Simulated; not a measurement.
## ZrB under changes of volume

One of the cells (12.568 Å³/atom); the others are scaled copies at fixed shape and fractional positions:

```
Zr B
1.0
     0.00000    2.32500    2.32500
     2.32500    0.00000    2.32500
     2.32500    2.32500    0.00000
Zr B
1 1
Direct
  0.00000 0.00000 0.00000
  0.50000 0.50000 0.50000
```

* Program: an electronic-structure code
* Functional: PBEsol
* Potentials or basis: built-in PAW
* Cutoff: 420 eV (not typed: the program's choice for these potentials)
* k mesh: 10 × 10 × 10
* Occupations: fermi-dirac, width 0.05 eV
* Spin: no spin polarisation

```tsv
volume (Å³/atom)	energy over the lowest point (meV/atom)	pressure (GPa)
11.814	280.80	47.9
12.065	211.03	41.2
12.317	151.51	34.9
12.568	?	?
12.819	59.93	23.9
13.071	26.35	19.1
13.322	0.00	14.7
```

Problem. What does the run at 12.568 Å³/atom give?

Solution. Energy over the lowest point 101.41 meV/atom; pressure 29.2 GPa.

Worked out: A Birch-Murnaghan fit of order 3 (a polynomial in V^(-2/3)) to the other rows has no minimum within the range. It gives 101.42 meV/atom at 12.568 Å³/atom, against the run's 101.41, and -dE/dV = 29.1 GPa, against 29.2.

Energies are extrapolated to zero smearing.

Caveats: the PAW data sets come from PBE, with cores solved anew for the run's functional, which leaves a small shift of forces and pressure.

Time and hardware: 7 timed runs behind this (PBEsol single point; inputs of 2 atoms) needed 0.7 to 0.87 s of wall time each (median 0.72 s), on 2 threads of Arm Neoverse V1. Launch command: `dft run input.yaml --threads 2 --pin off --max-ram 5632MiB --backend cpu --events-out ev --progress --plain --runs-dir out`. The hosts were shared, so the times are rough. The program was a development build.
